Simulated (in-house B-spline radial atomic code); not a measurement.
# Bk³⁺: density, ELF and screening along the radius

How do the shells of Bk³⁺ show in real space, and how much do the settings move them?

The numbers are computed with in-house B-spline radial atomic code version 1 (several methods, spin-polarised, as named in each step; spherical all-electron atom at the radial basis limit), except any that are marked as measured or tabulated.

### Step 1. The atom as given

```
element       : berkelium (Z = 97)
charge        : +3
electrons     : 94
configuration : [Rn] 5f8
nucleus       : point (non-relativistic runs) or finite (X2C runs)
```

The outer shells:

[Rn] 5f8
```
[Rn] core
5f [↑↓][↑ ][↑ ][↑ ][↑ ][↑ ][↑ ]
```

Where spins are not typed, each open shell is filled with up spins first.

### Step 2. LDA (VWN5), X2C

Input settings:

```ini
Z = 97
electrons = 94.0
configuration = [Rn] 5f8
hamiltonian = x2c
method = lda,vwn
spin_polarised = True
nucleus = fermi
rms_radius = 5.815319278795736
mass_number = 247
atomic_mass = 247.070305889
speed_of_light = 137.035999084
```

Command:

```sh
$ python run_scf.py task.json out
```

The settings of every run stand in task.json; they run in order.

Results of the run (chosen fields of its result record, rounded):

```text
{
  "status": "converged",
  "scf [iteration, energy, orbital gradient]": [
    [1, -32044.1203872, 1.77],
    [2, -32057.1242167, 0.765],
    [3, -32068.3077017, 0.178],
    [4, -32068.9703312, 0.0573],
    [5, -32069.0355884, 0.0285],
    [6, -32069.0510591, 0.00575],
    [7, -32069.0513093, 0.00342],
    [8, -32069.0517804, 0.000353],
    [9, -32069.0517842, 8.97e-06],
    [10, -32069.0517842, 5.05e-07]
  ],
  "energy [hartree]": {"total": -32069.0517842, "kinetic": 40480.648139, "nuclear": -83858.0408023, "coulomb": 11827.1792518, "xc": -518.838372722},
  "orbitals [hartree, bohr; first row names the columns]": [
    ["name", "occ", "eps", "<r>", "<r^2>", "<1/r>", "r_max"],
    ["1s up", 1.0, -4826.5779, 0.011635, 0.00019783, 158.89, 0.0062608],
    ["1s down", 1.0, -4826.578, 0.011635, 0.00019783, 158.89, 0.0062608],
    ["2s up", 1.0, -921.66106, 0.051793, 0.0032557, 38.367, 0.044238],
    ["2s down", 1.0, -921.65942, 0.051793, 0.0032557, 38.367, 0.044238],
    ["2p up", 3.0, -759.05959, 0.049067, 0.0029726, 26.639, 0.037611],
    ["2p down", 3.0, -759.05809, 0.049066, 0.0029725, 26.639, 0.037611],
    ["3s up", 1.0, -237.46484, 0.13585, 0.021292, 13.393, 0.1265],
    ["3s down", 1.0, -237.43721, 0.13584, 0.021291, 13.393, 0.1265],
    ["3p up", 3.0, -192.6689, 0.14061, 0.023072, 10.344, 0.12969],
    ["3p down", 3.0, -192.64035, 0.14061, 0.02307, 10.345, 0.12968],
    ["3d up", 5.0, -153.6147, 0.1294, 0.019572, 9.2558, 0.10663],
    ["3d down", 5.0, -153.59132, 0.12939, 0.01957, 9.2564, 0.10663],
    ["4s up", 1.0, -63.090268, 0.29395, 0.09773, 5.615, 0.28108],
    ["4s down", 1.0, -63.070024, 0.29396, 0.097733, 5.6142, 0.2811],
    ["4p up", 3.0, -48.378923, 0.31731, 0.11451, 4.5565, 0.30128],
    ["4p down", 3.0, -48.360037, 0.31729, 0.11449, 4.5564, 0.3013],
    ["4d up", 5.0, -33.708964, 0.33011, 0.12541, 4.0299, 0.30532],
    ["4d down", 5.0, -33.68824, 0.33004, 0.12535, 4.0302, 0.30534],
    ["5s up", 1.0, -15.180282, 0.60222, 0.40574, 2.4896, 0.57569],
    ["5s down", 1.0, -15.091957, 0.60107, 0.40421, 2.4966, 0.57498],
    ["5p up", 3.0, -10.46908, 0.6771, 0.51488, 2.0488, 0.63911],
    ["5p down", 3.0, -10.360594, 0.67559, 0.51269, 2.0551, 0.638],
    ["4f up", 7.0, -19.050838, 0.32188, 0.12066, 3.6742, 0.26186],
    ["4f down", 7.0, -19.021908, 0.32176, 0.12053, 3.6748, 0.26193],
    ["5d up", 5.0, -5.5665139, 0.78958, 0.70796, 1.6905, 0.71924],
    ["5d down", 5.0, -5.4405151, 0.78805, 0.70572, 1.6956, 0.7174],
    ["6s up", 1.0, -3.0631837, 1.3122, 1.9219, 1.0393, 1.2069],
    ["6s down", 1.0, -2.95063, 1.3232, 1.9555, 1.0286, 1.2109],
    ["6p up", 3.0, -1.9132839, 1.6073, 2.8964, 0.80925, 1.4396],
    ["6p down", 3.0, -1.8295709, 1.6323, 2.9896, 0.79445, 1.4527],
    ["5f up", 7.0, -1.221249, 1.1528, 1.6014, 1.1474, 0.89263],
    ["5f down", 1.0, -1.0997469, 1.1799, 1.695, 1.1304, 0.89222]
  ],
  "sum_r [bohr^k]": {"-1": 916.3409, "1": 47.8822, "2": 49.62711},
  "radius_at_0.001 [bohr]": 3.395,
  "radius_enclosing_fraction [bohr]": {"0.5": 0.3209, "0.9": 1.241, "0.99": 2.312},
  "slater [hartree]": {
    "F0(6p up,6p up)": 0.55968,
    "F2(6p up,6p up)": 0.30659,
    "F0(6p up,6p down)": 0.55544,
    "F2(6p up,6p down)": 0.30418,
    "F0(6p up,5f up)": 0.63086,
    "F2(6p up,5f up)": 0.28058,
    "G2(6p up,5f up)": 0.18434,
    "G4(6p up,5f up)": 0.13643,
    "F0(6p up,5f down)": 0.62651,
    "F2(6p up,5f down)": 0.27985,
    "F0(6p down,6p down)": 0.55131,
    "F2(6p down,6p down)": 0.30192,
    "F0(6p down,5f up)": 0.62414,
    "F2(6p down,5f up)": 0.27567,
    "F0(6p down,5f down)": 0.61991,
    "F2(6p down,5f down)": 0.27508,
    "G2(6p down,5f down)": 0.1841,
    "G4(6p down,5f down)": 0.13517,
    "F0(5f up,5f up)": 0.78961,
    "F2(5f up,5f up)": 0.39188,
    "F4(5f up,5f up)": 0.2556,
    "F6(5f up,5f up)": 0.18754,
    "F0(5f up,5f down)": 0.78154,
    "F2(5f up,5f down)": 0.38604,
    "F4(5f up,5f down)": 0.25126,
    "F6(5f up,5f down)": 0.18418,
    "F0(5f down,5f down)": 0.77363,
    "F2(5f down,5f down)": 0.38041,
    "F4(5f down,5f down)": 0.2471,
    "F6(5f down,5f down)": 0.18096
  }
}
```

Run time: 0.58 s. Hardware: 1 thread, shared host.

radius_at_0.001 is where the density falls to 0.001 electrons per bohr³.

Fields along the radius, from the same record (one point in 2):

| r (bohr) | 4πr²n (1/bohr) | ELF | screened charge r·V (e) | reduced gradient s | 4πr²(n↑−n↓) |
| --- | --- | --- | --- | --- | --- |
| 0.00281 | 117.3 | 0.9980 | 94.60 | 0.7502 | -0.0002265 |
| 0.00434 | 145.0 | 0.9924 | 93.44 | 0.7292 | -0.0002585 |
| 0.00671 | 154.7 | 0.9557 | 91.80 | 0.7620 | -0.0002483 |
| 0.0104 | 138.9 | 0.6979 | 89.48 | 0.7939 | -0.0002543 |
| 0.0160 | 123.9 | 0.3223 | 86.29 | 0.5822 | -0.0005556 |
| 0.0248 | 155.6 | 0.5204 | 81.78 | 0.2877 | -0.001631 |
| 0.0383 | 194.1 | 0.7452 | 75.79 | 0.3835 | -0.002924 |
| 0.0591 | 158.9 | 0.4172 | 68.25 | 0.4551 | 0.01175 |
| 0.0914 | 174.8 | 0.5488 | 58.83 | 0.1984 | 0.1861 |
| 0.141 | 159.9 | 0.5949 | 48.09 | 0.4305 | 0.9147 |
| 0.218 | 124.5 | 0.4346 | 36.61 | 0.1613 | 1.611 |
| 0.337 | 112.3 | 0.6645 | 25.52 | 0.4313 | 0.2882 |
| 0.521 | 48.50 | 0.3560 | 16.71 | 0.3232 | 1.416 |
| 0.806 | 35.74 | 0.5830 | 9.628 | 0.4472 | 5.902 |
| 1.25 | 16.11 | 0.4782 | 5.241 | 0.5126 | 4.365 |
| 1.92 | 5.462 | 0.5209 | 3.373 | 0.9973 | 1.051 |
| 2.97 | 0.4546 | 0.06249 | 3.017 | 3.338 | 0.07144 |
| 4.60 | 0.004816 | 0.0001272 | 3.000 | 20.29 | 0.001074 |

### Step 3. PBE, X2C

Changes to the settings of step 2:

```diff
@@ -4,3 +4,3 @@
 hamiltonian = x2c
-method = lda,vwn
+method = pbe,pbe
 spin_polarised = True
```

From the record:

```text
{
  "status": "converged",
  "iterations": 10,
  "energy [hartree]": {"total": -32087.3945365, "kinetic": 40528.9319686, "nuclear": -83907.6901218, "coulomb": 11828.7353658, "xc": -537.371749207},
  "orbitals [hartree, bohr; first row names the columns]": [
    ["name", "occ", "eps", "<r>"],
    ["1s up", 1.0, -4830.9416, 0.011623],
    ["1s down", 1.0, -4830.9417, 0.011623],
    ["2s up", 1.0, -922.43407, 0.051754],
    ["2s down", 1.0, -922.43329, 0.051753],
    ["2p up", 3.0, -759.20714, 0.049056],
    ["2p down", 3.0, -759.20639, 0.049055],
    ["3s up", 1.0, -237.67182, 0.13574],
    ["3s down", 1.0, -237.64352, 0.13573],
    ["3p up", 3.0, -192.70309, 0.14056],
    ["3p down", 3.0, -192.67348, 0.14055],
    ["3d up", 5.0, -153.60113, 0.12938],
    ["3d down", 5.0, -153.5777, 0.12937],
    ["4s up", 1.0, -63.174873, 0.29371],
    ["4s down", 1.0, -63.157151, 0.29374],
    ["4p up", 3.0, -48.409812, 0.31706],
    ["4p down", 3.0, -48.395054, 0.31707],
    ["4d up", 5.0, -33.707806, 0.32991],
    ["4d down", 5.0, -33.691497, 0.32987],
    ["5s up", 1.0, -15.17158, 0.60271],
    ["5s down", 1.0, -15.084572, 0.60132],
    ["5p up", 3.0, -10.466351, 0.67753],
    ["5p down", 3.0, -10.354743, 0.67566],
    ["4f up", 7.0, -19.030255, 0.32179],
    ["4f down", 7.0, -19.003636, 0.32171],
    ["5d up", 5.0, -5.5644951, 0.78978],
    ["5d down", 5.0, -5.4306158, 0.78777],
    ["6s up", 1.0, -3.0535735, 1.3125],
    ["6s down", 1.0, -2.9318415, 1.3248],
    ["6p up", 3.0, -1.9039416, 1.6066],
    ["6p down", 3.0, -1.8146145, 1.6333],
    ["5f up", 7.0, -1.2153316, 1.1519],
    ["5f down", 1.0, -1.0838158, 1.1812]
  ],
  "sum_r [bohr^k]": {"-1": 916.9948, "1": 47.87549, "2": 49.61332}
}
```

Run time: 0.61 s. Hardware: 1 thread, shared host.

The record's radial tables, every 4th point:

| r (bohr) | 4πr²n (1/bohr) | ELF | screened charge r·V (e) | reduced gradient s | 4πr²(n↑−n↓) |
| --- | --- | --- | --- | --- | --- |
| 0.00281 | 117.5 | 0.9980 | 94.60 | 0.7506 | -0.0002148 |
| 0.00671 | 154.8 | 0.9556 | 91.80 | 0.7625 | -0.0002561 |
| 0.0160 | 123.8 | 0.3218 | 86.29 | 0.5820 | -0.0006932 |
| 0.0383 | 194.2 | 0.7454 | 75.79 | 0.3838 | -0.003513 |
| 0.0914 | 174.8 | 0.5492 | 58.82 | 0.1979 | 0.1837 |
| 0.218 | 124.4 | 0.4345 | 36.60 | 0.1603 | 1.612 |
| 0.522 | 48.34 | 0.3568 | 16.68 | 0.3200 | 1.413 |
| 1.25 | 16.10 | 0.4777 | 5.239 | 0.5111 | 4.384 |
| 2.98 | 0.4426 | 0.06062 | 3.017 | 3.344 | 0.06696 |

### Step 4. Hartree-Fock, X2C

Changes to the settings of step 3:

```diff
@@ -4,3 +4,3 @@
 hamiltonian = x2c
-method = pbe,pbe
+method = hf
 spin_polarised = True
```

From the record:

```text
{
  "status": "converged",
  "iterations": 12,
  "energy [hartree]": {"total": -32077.7138741, "kinetic": 40501.205045, "nuclear": -83882.5986031, "coulomb": 11831.1143384, "exact_exchange": -527.434654361},
  "orbitals [hartree, bohr; first row names the columns]": [
    ["name", "occ", "eps", "<r>"],
    ["1s up", 1.0, -4866.4099, 0.011618],
    ["1s down", 1.0, -4866.41, 0.011618],
    ["2s up", 1.0, -936.22274, 0.05172],
    ["2s down", 1.0, -936.22206, 0.051719],
    ["2p up", 3.0, -770.55318, 0.049062],
    ["2p down", 3.0, -770.55256, 0.049062],
    ["3s up", 1.0, -244.52916, 0.13557],
    ["3s down", 1.0, -244.47508, 0.13556],
    ["3p up", 3.0, -198.42279, 0.14046],
    ["3p down", 3.0, -198.35944, 0.14044],
    ["3d up", 5.0, -158.17598, 0.12947],
    ["3d down", 5.0, -158.10685, 0.12944],
    ["4s up", 1.0, -66.757611, 0.29344],
    ["4s down", 1.0, -66.72558, 0.29348],
    ["4p up", 3.0, -51.439551, 0.3161],
    ["4p down", 3.0, -51.411476, 0.31609],
    ["4d up", 5.0, -36.011525, 0.32882],
    ["4d down", 5.0, -35.978323, 0.3287],
    ["5s up", 1.0, -16.636168, 0.60754],
    ["5s down", 1.0, -16.441892, 0.60452],
    ["5p up", 3.0, -11.707712, 0.68119],
    ["5p down", 3.0, -11.436642, 0.6767],
    ["4f up", 7.0, -20.541955, 0.32081],
    ["4f down", 7.0, -20.455731, 0.32122],
    ["5d up", 5.0, -6.3979782, 0.79573],
    ["5d down", 5.0, -5.9818025, 0.78882],
    ["6s up", 1.0, -3.5180175, 1.3291],
    ["6s down", 1.0, -3.3056664, 1.3526],
    ["6p up", 3.0, -2.1670596, 1.5985],
    ["6p down", 3.0, -2.0160977, 1.6467],
    ["5f up", 7.0, -1.5191505, 1.1298],
    ["5f down", 1.0, -1.3006258, 1.1749]
  ],
  "sum_r [bohr^k]": {"-1": 916.6292, "1": 47.80418, "2": 49.34122}
}
```

Run time: 1.2 s. Hardware: 1 thread, shared host.

The record's radial tables, every 4th point:

| r (bohr) | 4πr²n (1/bohr) | ELF | screened charge r·V (e) | reduced gradient s | 4πr²(n↑−n↓) |
| --- | --- | --- | --- | --- | --- |
| 0.00282 | 117.7 | 0.9980 | 94.60 | 0.7491 | -0.00005 |
| 0.00673 | 154.9 | 0.9554 | 91.78 | 0.7625 | -0.00005 |
| 0.0161 | 123.8 | 0.3195 | 86.24 | 0.5768 | -0.0003987 |
| 0.0384 | 194.3 | 0.7459 | 75.75 | 0.3849 | -0.009030 |
| 0.0919 | 175.5 | 0.5554 | 58.69 | 0.1978 | 0.1755 |
| 0.220 | 125.2 | 0.4464 | 36.35 | 0.1555 | 1.646 |
| 0.525 | 47.85 | 0.3569 | 16.56 | 0.3129 | 1.422 |
| 1.25 | 16.12 | 0.4768 | 5.216 | 0.5141 | 4.543 |
| 3.00 | 0.4034 | 0.06428 | 3.014 | 3.547 | 0.02693 |

### Step 5. OLYP, X2C

Changes to the settings of step 4:

```diff
@@ -4,3 +4,3 @@
 hamiltonian = x2c
-method = hf
+method = optx,lyp
 spin_polarised = True
```

From the record:

```text
{
  "status": "converged",
  "iterations": 11,
  "energy [hartree]": {"total": -32097.3593621, "kinetic": 40538.7625818, "nuclear": -83928.0849097, "coulomb": 11839.5783177, "xc": -547.615351861},
  "orbitals [hartree, bohr; first row names the columns]": [
    ["name", "occ", "eps", "<r>"],
    ["1s up", 1.0, -4830.2038, 0.011625],
    ["1s down", 1.0, -4830.2039, 0.011625],
    ["2s up", 1.0, -922.73436, 0.051755],
    ["2s down", 1.0, -922.73302, 0.051755],
    ["2p up", 3.0, -759.5672, 0.049056],
    ["2p down", 3.0, -759.56596, 0.049056],
    ["3s up", 1.0, -237.83485, 0.13574],
    ["3s down", 1.0, -237.80495, 0.13573],
    ["3p up", 3.0, -192.87799, 0.14055],
    ["3p down", 3.0, -192.84674, 0.14054],
    ["3d up", 5.0, -153.81795, 0.12933],
    ["3d down", 5.0, -153.7929, 0.12932],
    ["4s up", 1.0, -63.237258, 0.29364],
    ["4s down", 1.0, -63.217172, 0.29366],
    ["4p up", 3.0, -48.471002, 0.31699],
    ["4p down", 3.0, -48.453306, 0.31698],
    ["4d up", 5.0, -33.781775, 0.32971],
    ["4d down", 5.0, -33.762073, 0.32966],
    ["5s up", 1.0, -15.201596, 0.6022],
    ["5s down", 1.0, -15.108836, 0.60085],
    ["5p up", 3.0, -10.488149, 0.67702],
    ["5p down", 3.0, -10.371609, 0.6751],
    ["4f up", 7.0, -19.106612, 0.32143],
    ["4f down", 7.0, -19.076632, 0.32133],
    ["5d up", 5.0, -5.5843078, 0.78899],
    ["5d down", 5.0, -5.4446716, 0.78674],
    ["6s up", 1.0, -3.0663467, 1.3092],
    ["6s down", 1.0, -2.9357071, 1.3233],
    ["6p up", 3.0, -1.9088458, 1.5989],
    ["6p down", 3.0, -1.8155742, 1.6301],
    ["5f up", 7.0, -1.2277805, 1.1453],
    ["5f down", 1.0, -1.089384, 1.1773]
  ],
  "sum_r [bohr^k]": {"-1": 917.2002, "1": 47.76633, "2": 49.31079}
}
```

Run time: 0.68 s. Hardware: 1 thread, shared host.

The record's radial tables, every 4th point:

| r (bohr) | 4πr²n (1/bohr) | ELF | screened charge r·V (e) | reduced gradient s | 4πr²(n↑−n↓) |
| --- | --- | --- | --- | --- | --- |
| 0.00281 | 117.5 | 0.9980 | 94.60 | 0.7505 | -0.00010 |
| 0.00671 | 154.8 | 0.9556 | 91.79 | 0.7625 | -0.00009 |
| 0.0160 | 123.8 | 0.3218 | 86.29 | 0.5819 | -0.0001824 |
| 0.0382 | 194.2 | 0.7455 | 75.82 | 0.3825 | -0.003294 |
| 0.0913 | 174.8 | 0.5481 | 58.83 | 0.1981 | 0.1852 |
| 0.218 | 124.7 | 0.4355 | 36.57 | 0.1607 | 1.624 |
| 0.521 | 48.46 | 0.3558 | 16.68 | 0.3208 | 1.432 |
| 1.24 | 16.35 | 0.4755 | 5.267 | 0.5089 | 4.485 |
| 2.97 | 0.4396 | 0.06097 | 3.017 | 3.290 | 0.05884 |

### Step 6. AM05, X2C

Changes to the settings of step 5:

```diff
@@ -4,3 +4,3 @@
 hamiltonian = x2c
-method = optx,lyp
+method = am05
 spin_polarised = True
```

From the record:

```text
{
  "status": "converged",
  "iterations": 10,
  "energy [hartree]": {"total": -32070.5326924, "kinetic": 40488.3267833, "nuclear": -83866.1171696, "coulomb": 11827.6031058, "xc": -520.345411873},
  "orbitals [hartree, bohr; first row names the columns]": [
    ["name", "occ", "eps", "<r>"],
    ["1s up", 1.0, -4826.8922, 0.011633],
    ["1s down", 1.0, -4826.8923, 0.011633],
    ["2s up", 1.0, -921.74761, 0.051787],
    ["2s down", 1.0, -921.74608, 0.051787],
    ["2p up", 3.0, -758.99629, 0.049069],
    ["2p down", 3.0, -758.9949, 0.049069],
    ["3s up", 1.0, -237.48422, 0.13583],
    ["3s down", 1.0, -237.45649, 0.13583],
    ["3p up", 3.0, -192.6476, 0.14062],
    ["3p down", 3.0, -192.61882, 0.14061],
    ["3d up", 5.0, -153.59798, 0.1294],
    ["3d down", 5.0, -153.57458, 0.12939],
    ["4s up", 1.0, -63.093649, 0.29391],
    ["4s down", 1.0, -63.073891, 0.29392],
    ["4p up", 3.0, -48.369679, 0.31728],
    ["4p down", 3.0, -48.351545, 0.31727],
    ["4d up", 5.0, -33.698184, 0.33008],
    ["4d down", 5.0, -33.678173, 0.33001],
    ["5s up", 1.0, -15.16923, 0.60238],
    ["5s down", 1.0, -15.081571, 0.60117],
    ["5p up", 3.0, -10.45945, 0.6773],
    ["5p down", 3.0, -10.350737, 0.67563],
    ["4f up", 7.0, -19.038775, 0.32185],
    ["4f down", 7.0, -19.010083, 0.32174],
    ["5d up", 5.0, -5.5592294, 0.78978],
    ["5d down", 5.0, -5.4308152, 0.78791],
    ["6s up", 1.0, -3.057085, 1.3121],
    ["6s down", 1.0, -2.9381913, 1.3241],
    ["6p up", 3.0, -1.9061192, 1.6044],
    ["6p down", 3.0, -1.8189477, 1.631],
    ["5f up", 7.0, -1.2148107, 1.1516],
    ["5f down", 1.0, -1.0885444, 1.1794]
  ],
  "sum_r [bohr^k]": {"-1": 916.4587, "1": 47.86151, "2": 49.53995}
}
```

Run time: 0.62 s. Hardware: 1 thread, shared host.

The record's radial tables, every 4th point:

| r (bohr) | 4πr²n (1/bohr) | ELF | screened charge r·V (e) | reduced gradient s | 4πr²(n↑−n↓) |
| --- | --- | --- | --- | --- | --- |
| 0.00281 | 117.3 | 0.9980 | 94.60 | 0.7503 | -0.0001635 |
| 0.00671 | 154.7 | 0.9557 | 91.80 | 0.7621 | -0.0001734 |
| 0.0160 | 123.8 | 0.3222 | 86.29 | 0.5823 | -0.0003998 |
| 0.0383 | 194.1 | 0.7452 | 75.79 | 0.3835 | -0.003061 |
| 0.0914 | 174.8 | 0.5488 | 58.83 | 0.1983 | 0.1852 |
| 0.218 | 124.5 | 0.4346 | 36.60 | 0.1612 | 1.610 |
| 0.521 | 48.47 | 0.3556 | 16.71 | 0.3228 | 1.412 |
| 1.24 | 16.34 | 0.4745 | 5.291 | 0.5094 | 4.458 |
| 2.97 | 0.4452 | 0.06104 | 3.016 | 3.370 | 0.06776 |

### Step 7. The runs side by side

| run | total energy (hartree) | highest level (eV) | radius holding 50 / 90 / 99 % (bohr) | radius at n = 0.001 (bohr) | ELF minima on the full grid (bohr) |
| --- | --- | --- | --- | --- | --- |
| LDA (VWN5), X2C | -32069.0518 | -29.926 | 0.321 / 1.24 / 2.31 | 3.40 | 0.016, 0.073, 0.18, 0.52, 1.0 |
| PBE, X2C | -32087.3945 | -29.492 | 0.321 / 1.24 / 2.31 | 3.40 | 0.016, 0.073, 0.18, 0.52, 1.0 |
| Hartree-Fock, X2C | -32077.7139 | -35.392 | 0.321 / 1.24 / 2.30 | 3.38 | 0.016, 0.074, 0.18, 0.53, 1.0 |
| OLYP, X2C | -32097.3594 | -29.644 | 0.321 / 1.24 / 2.30 | 3.40 | 0.016, 0.073, 0.17, 0.52, 1.0 |
| AM05, X2C | -32070.5327 | -29.621 | 0.321 / 1.24 / 2.31 | 3.39 | 0.016, 0.073, 0.17, 0.52, 1.0 |

**Reading.** In the first run ELF has 5 minima on the grid, which mark the borders between shells. On the record's full grid the screened charge (r times the electrostatic potential) falls from 96.8 near the nucleus to 3.00 at 5.7 bohr; far out it tends to the net charge, 3. The grid is coarse (about 24 % a step), so the places of minima are rough. For X2C runs ELF uses the non-relativistic kinetic energy density, and the fields carry no picture-change correction.
